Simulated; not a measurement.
# ZnIn2S4: the cost of one run

Method: DFT PBE+D3(BJ), scalar-relativistic, plane waves, PAW.

### 1 The structure to begin with

It takes space group P3m1 (No. 156, trigonal). The conventional cell has a = 3.870 Å, b = 3.870 Å, c = 27.239 Å, α = 90.00°, β = 90.00°, γ = 120.00°. S (site symmetry 3m) has 3 Zn at 2.37 Å as nearest neighbours. Zn (site symmetry 3m) has 4 S at 2.37 to 2.40 Å as nearest neighbours. S (site symmetry 3m) has 1 Zn at 2.40 Å and 3 In at 2.60 Å as nearest neighbours. Around In (site symmetry 3m) lie 6 S at 2.60 to 2.66 Å. S (site symmetry 3m) is surrounded by 4 In at 2.40 to 2.66 Å. In (site symmetry 3m) is surrounded by 4 S at 2.40 Å. Around S (site symmetry 3m) lie 3 In at 2.40 Å.

Coordinates:

```
S Zn In
1.0
     3.87000    0.00000    0.00000
    -1.93500    3.35152    0.00000
     0.00000    0.00000   27.23909
S Zn In
4 1 2
Cartesian
  1.9350 1.1172 9.0000
  0.0000 2.2343 12.1885
  1.9350 1.1172 14.9617
  0.0000 0.0000 18.2391
  0.0000 2.2343 9.7860
  0.0000 0.0000 13.5232
  1.9350 1.1172 17.3641
```

Free-standing sheet.

### 2 Relaxing the sheet and its cell in the plane

input.yaml

```yaml
crystal:
  lattice:
    - [3.87000073, 0.0, 0.0]
    - [-1.93500037, 3.35151895, 0.0]
    - [0.0, 0.0, 27.2390911622]
  atoms:
    - { symbol: S, position: [0.66666667, 0.33333333, 0.3304074995] }
    - { symbol: Zn, position: [0.33333333, 0.66666667, 0.3592627196] }
    - { symbol: S, position: [0.33333333, 0.66666667, 0.4474617099] }
    - { symbol: In, position: [0.0, 0.0, 0.49646115] }
    - { symbol: S, position: [0.66666667, 0.33333333, 0.5492716601] }
    - { symbol: In, position: [0.66666667, 0.33333333, 0.6374706504] }
    - { symbol: S, position: [0.0, 0.0, 0.6695925005] }
basis:
  ecutwfc: 420.0
  fft_grid_basis: typed
kpoints:
  mp_grid: { grid: [12, 12, 1] }
hamiltonian:
  xc: pbe
  dispersion: d3bj
  pseudopotentials: { kind: paw }
scf:
  occupations: { method: gaussian, width: 0.05 }
output:
  forces: true
  eigenvalues: true
  stress: true
efield:
  axis: 3
  dipole_correction: true
  ramp_width: 0.04
relax:
  adjacent_minimum: "off"
  f_tol: 0.02
  max_steps: 60
  cell: { fix: [c, alpha, beta], stress_tol: 0.05 }
```

On the command line:

```
> dft run input.yaml --threads 1 --pin off --max-ram 2211MiB --backend cpu --events-out ev --progress --plain --runs-dir out
```

Q: Estimate wall time and peak memory on 1 thread of Arm Neoverse N1, shared host.

About 7.4 min, with a peak of 0.6 GiB.
